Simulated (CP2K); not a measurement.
**CH7AlGeS (SMILES [AlH2][CH](S)[GeH3]): a chain of runs**

Wanted: a structure relaxation (IPEA1-xTB), then molecular dynamics (IPEA1-xTB) of CH7AlGeS. 

The calculation is run with CP2K 2026.2.

3 further runs of the same task are left out: 3 set aside as unsound or not needed.

### Step 1. Starting point

The species is CH7AlGeS (11 atoms), meant as a singlet with charge 0. SMILES: `[AlH2][CH](S)[GeH3]`. The shape comes from a force field and isn't a relaxed structure. This is one conformer, not always the lowest. The run starts from this shape.

Bond lengths: Al1–C2 1.936 Å, C2–S3 1.792 Å, C2–Ge4 2.002 Å, Al1–H5 1.657 Å, Al1–H6 1.610 Å, C2–H7 1.082 Å, S3–H8 1.401 Å, Ge4–H9 1.542 Å, Ge4–H10 1.497 Å, Ge4–H11 1.533 Å. Some angles: Al1–C2–S3 108.4°, Al1–C2–Ge4 108.6°, S3–C2–Ge4 109.1°, Al1–C2–H7 111.2°, S3–C2–H7 108.9°, Ge4–C2–H7 110.6°, C2–Al1–H5 119.7°, C2–Al1–H6 123.5°, C2–S3–H8 94.1°, C2–Ge4–H9 105.0°.

### Step 2. A geometry optimisation at IPEA1-xTB (run 1)

File mol.inp:

```
&GLOBAL
   PROJECT mol
   RUN_TYPE GEO_OPT
   PRINT_LEVEL LOW
&END GLOBAL

# ionic moves
&MOTION
   &GEO_OPT
      OPTIMIZER BFGS
      MAX_ITER 100
      MAX_FORCE 4.5E-04
      RMS_FORCE 3.0E-04
   &END GEO_OPT
   # extra output
   &PRINT
      &TRAJECTORY
         &EACH
            GEO_OPT 1
         &END EACH
      &END TRAJECTORY
      &FORCES ON
         &EACH
            GEO_OPT 1
         &END EACH
      &END FORCES
      &RESTART OFF
      &END RESTART
      &RESTART_HISTORY OFF
      &END RESTART_HISTORY
   &END PRINT
&END MOTION

&FORCE_EVAL
   METHOD QUICKSTEP
   &DFT
      # Quickstep
      &QS
         METHOD XTB
         EPS_DEFAULT 1.0E-10
         &XTB
            GFN_TYPE TBLITE
            &TBLITE
               METHOD IPEA1
            &END TBLITE
            CHECK_ATOMIC_CHARGES F
         &END XTB
      &END QS
      &POISSON
         PERIODIC NONE
         POISSON_SOLVER ANALYTIC
      &END POISSON
      &SCF
         SCF_GUESS ATOMIC
         EPS_SCF 1.0E-06
         MAX_SCF 150
         ADDED_MOS 8
         &DIAGONALIZATION
            ALGORITHM STANDARD
         &END DIAGONALIZATION
         &MIXING
            METHOD DIRECT_P_MIXING
            ALPHA 0.4
         &END MIXING
         &SMEAR ON
            METHOD FERMI_DIRAC
            ELECTRONIC_TEMPERATURE [K] 300
         &END SMEAR
      &END SCF
      &PRINT
         &MOMENTS
            PERIODIC F
            REFERENCE COM
            MAX_MOMENT 1
         &END MOMENTS
         &MULLIKEN OFF
         &END MULLIKEN
         &HIRSHFELD OFF
         &END HIRSHFELD
      &END PRINT
   &END DFT
   &SUBSYS
      # vacuum box
      &CELL
         ABC 15.8 16.5 16.3
         PERIODIC NONE
      &END CELL
      &COORD
         Al    -1.027700     1.488800     0.541200
         C     -0.451000    -0.345500     0.314100
         S      0.227400    -0.920400     1.869700
         Ge     0.981000    -0.397400    -1.084100
         H     -1.732800     2.289300    -0.726600
         H     -0.906000     2.293600     1.930500
         H     -1.278900    -0.983600     0.034800
         H      0.460500    -2.221200     1.404000
         H      0.303100     0.116000    -2.370900
         H      2.106900     0.492200    -0.656900
         H      1.382900    -1.868800    -1.235200
      &END COORD
      &TOPOLOGY
         &CENTER_COORDINATES
         &END CENTER_COORDINATES
      &END TOPOLOGY
   &END SUBSYS
&END FORCE_EVAL
```

On the command line:

```sh
OMP_NUM_THREADS=1 cp2k.psmp -i mol.inp > mol.out 2>&1
```

The program printed:

```text
CP2K| version string:                                       CP2K version 2026.2
[...]
 GLOBAL| Method name                                                        CP2K
[...]
 GLOBAL| Run type                                                        GEO_OPT
[...]
                             - Atoms:                                         11
[...]
                             - Spherical basis functions:                     46
[...]
 Number of electrons:                                                         24
[...]
  *** SCF run converged in    13 steps ***
[...]
 ENERGY| Total FORCE_EVAL ( QS ) energy [hartree]            -13.592024818965921
[...]
 OPT| Step number                                                              0
[...]
 OPT| Total energy [hartree]                                      -13.5920248190
[...]
 OPT| Step number                                                             39
[...]
 OPT| Total energy [hartree]                                      -13.6254661610
[...]
 OPT| Step number                                                             40
[...]
 OPT| Total energy [hartree]                                      -13.6254664947
[...]
 ***                    GEOMETRY OPTIMIZATION COMPLETED                      ***
[...]
  *** SCF run converged in     1 steps ***
[...]
  Fermi energy:                                                -0.26123575842166
[...]
 TB_DIPOLE| Moment [Debye]         -1.23682900      -0.43371524       1.39478011
 TB_DIPOLE| Derivative [a.u.]       0.00000000       0.00000000       0.00000000
 ENERGY| Total FORCE_EVAL ( QS ) energy [hartree]            -13.625466494703073
[...]
```

Run time: 1.9 s. Hardware: 1 thread of Intel Xeon 6975P-C (Granite Rapids), shared host; peak memory 0.19 GiB.

Step by step:

```tsv
step	energy from the first frame kept (eV)	largest force (eV/Å)
1	0.0000	1.0737
3	-0.1076	0.1823
5	-0.1313	0.1805
7	-0.1607	0.1691
9	-0.1909	0.2660
11	-0.2524	0.9049
13	-0.3234	0.8673
15	-0.3807	0.2175
17	-0.4039	0.1482
19	-0.4149	0.1279
21	-0.4234	0.0790
23	-0.4279	0.0487
25	-0.4299	0.0742
27	-0.4316	0.0531
29	-0.4334	0.0641
31	-0.4352	0.0734
33	-0.4364	0.0537
35	-0.4368	0.0323
37	-0.4369	0.0159
39	-0.4369	0.0087
41	-0.4369	0.0138
```

After the run. Bond lengths: Al1–C2 2.000 Å, C2–S3 1.844 Å, C2–Ge4 1.979 Å, Al1–H5 1.530 Å, Al1–H6 1.506 Å, C2–H7 1.090 Å, S3–H8 1.318 Å, Ge4–H9 1.515 Å, Ge4–H10 1.526 Å, Ge4–H11 1.500 Å. Some angles: Al1–C2–S3 101.8°, Al1–C2–Ge4 83.2°, S3–C2–Ge4 100.3°, Al1–C2–H7 137.4°, S3–C2–H7 109.7°, Ge4–C2–H7 117.3°, C2–Al1–H5 119.6°, C2–Al1–H6 118.7°, C2–S3–H8 101.4°, C2–Ge4–H9 122.5°.

### Step 3. A short trajectory at IPEA1-xTB (LANGEVIN dynamics) (run 2)

File qs.inp:

```
&FORCE_EVAL
 METHOD Quickstep
 &DFT
  &QS
   METHOD XTB
   EPS_DEFAULT 1.0E-10
   &XTB
    GFN_TYPE TBLITE
    &TBLITE
     METHOD IPEA1
    &END TBLITE
    CHECK_ATOMIC_CHARGES F
   &END XTB
  &END QS
  &POISSON
   PERIODIC NONE
   POISSON_SOLVER ANALYTIC
  &END POISSON
  &SCF
   SCF_GUESS ATOMIC
   EPS_SCF 1.0E-06
   MAX_SCF 150
   ADDED_MOS 8
   &DIAGONALIZATION
    ALGORITHM STANDARD
   &END DIAGONALIZATION
   &MIXING
    METHOD DIRECT_P_MIXING
    ALPHA 0.4
   &END MIXING
   &SMEAR ON
    METHOD FERMI_DIRAC
    ELECTRONIC_TEMPERATURE [K] 300
   &END SMEAR
  &END SCF
  &PRINT
   &MOMENTS
    PERIODIC F
    REFERENCE COM
    MAX_MOMENT 1
   &END MOMENTS
   &MULLIKEN OFF
   &END MULLIKEN
   &HIRSHFELD OFF
   &END HIRSHFELD
  &END PRINT
 &END DFT
 &SUBSYS
  &CELL
   ABC 15.4 16.6 16.3
   PERIODIC NONE
  &END CELL
  &COORD
   Al     6.931725     9.645158     8.805818
   C      6.852709     7.651420     8.671161
   S      7.795105     7.134563    10.169863
   Ge     8.339537     7.913051     7.391281
   H      6.477055    10.500484     7.622015
   H      7.604811    10.262497    10.003035
   H      6.109141     6.892968     8.425664
   H      8.187305     5.924778     9.825216
   H      8.107318     8.167448     5.916002
   H      8.990094     9.223235     7.826449
   H      9.512720     6.978950     7.436700
  &END COORD
  &TOPOLOGY
   &CENTER_COORDINATES
   &END CENTER_COORDINATES
  &END TOPOLOGY
 &END SUBSYS
&END FORCE_EVAL

&MOTION
 &MD
  ENSEMBLE LANGEVIN
  STEPS 80
  TIMESTEP 0.5
  TEMPERATURE 100
  &LANGEVIN
   GAMMA 0.01
  &END LANGEVIN
 &END MD
 &PRINT
  &TRAJECTORY
   &EACH
    MD 1
   &END EACH
  &END TRAJECTORY
  &FORCES ON
   &EACH
    MD 1
   &END EACH
  &END FORCES
  &RESTART OFF
  &END RESTART
  &RESTART_HISTORY OFF
  &END RESTART_HISTORY
 &END PRINT
&END MOTION

&GLOBAL
 PROJECT qs
 RUN_TYPE MD
 PRINT_LEVEL LOW
 SEED 3593
&END GLOBAL
```

On the command line:

```sh
OMP_NUM_THREADS=1 cp2k.psmp qs.inp > qs.out
```

The program printed:

```text
CP2K| version string:                                       CP2K version 2026.2
[...]
 GLOBAL| Method name                                                        CP2K
[...]
 GLOBAL| Run type                                                             MD
[...]
                             - Atoms:                                         11
[...]
                             - Spherical basis functions:                     46
[...]
 Number of electrons:                                                         24
[...]
  *** SCF run converged in    13 steps ***
[...]
 ENERGY| Total FORCE_EVAL ( QS ) energy [hartree]            -13.625466494945512
[...]
 MD| Step number                                                               1
[...]
  *** SCF run converged in     8 steps ***
[...]
  Fermi energy:                                                -0.26203724494130
[...]
 TB_DIPOLE| Moment [Debye]         -1.22985063      -0.55528239       1.28220621
 TB_DIPOLE| Derivative [a.u.]       0.00002320      -0.00002930      -0.00008800
 ENERGY| Total FORCE_EVAL ( QS ) energy [hartree]            -13.623178335141386
[...]
 MD| Temperature [K]                             119.451836            98.685371
[...]
```

It took 2.8 s on 1 thread of Intel Xeon 6975P-C (Granite Rapids), shared host; peak memory 0.19 GiB.

Steps, from the record of the run:

```tsv
step	potential energy change (eV)	largest force (eV/Å)	temperature (K)
0	0.0000	0.0137	100
4	0.0265	0.8802	87
8	0.0421	1.0131	79
12	0.0384	0.7480	96
16	0.0539	1.0766	88
20	0.0715	1.0394	78
24	0.0776	0.8674	74
28	0.0706	0.7360	84
32	0.0894	1.2477	80
36	0.0999	1.2166	72
40	0.0750	0.8742	103
44	0.0932	0.9702	88
48	0.0788	0.9198	101
52	0.0631	0.8500	113
56	0.0744	1.2856	107
60	0.0667	1.3515	116
64	0.0579	1.0989	125
68	0.0491	0.9335	129
72	0.0594	1.0627	114
76	0.0575	0.7837	117
80	0.0623	0.8432	119
```

### Step 4. Summary of results

```
                                                   quantity         value
                  run 1, IPEA1-xTB: total energy at the end  -13.62547 Eh
run 1, IPEA1-xTB: dipole moment (from atomic charges alone)        1.91 D
       run 2, IPEA1-xTB: potential energy of the last frame  -13.62318 Eh
```

What this shows: The dipole (run 1, IPEA1-xTB) comes from point charges on the atoms alone, without atomic dipoles, so it is partial. The optimisation (run 1, IPEA1-xTB) took 40 steps and changed the energy by -0.910 eV. The run spans only 40 fs, so it is not equilibrated: the temperature averages 113 K over its second half, against 100 K at the start.
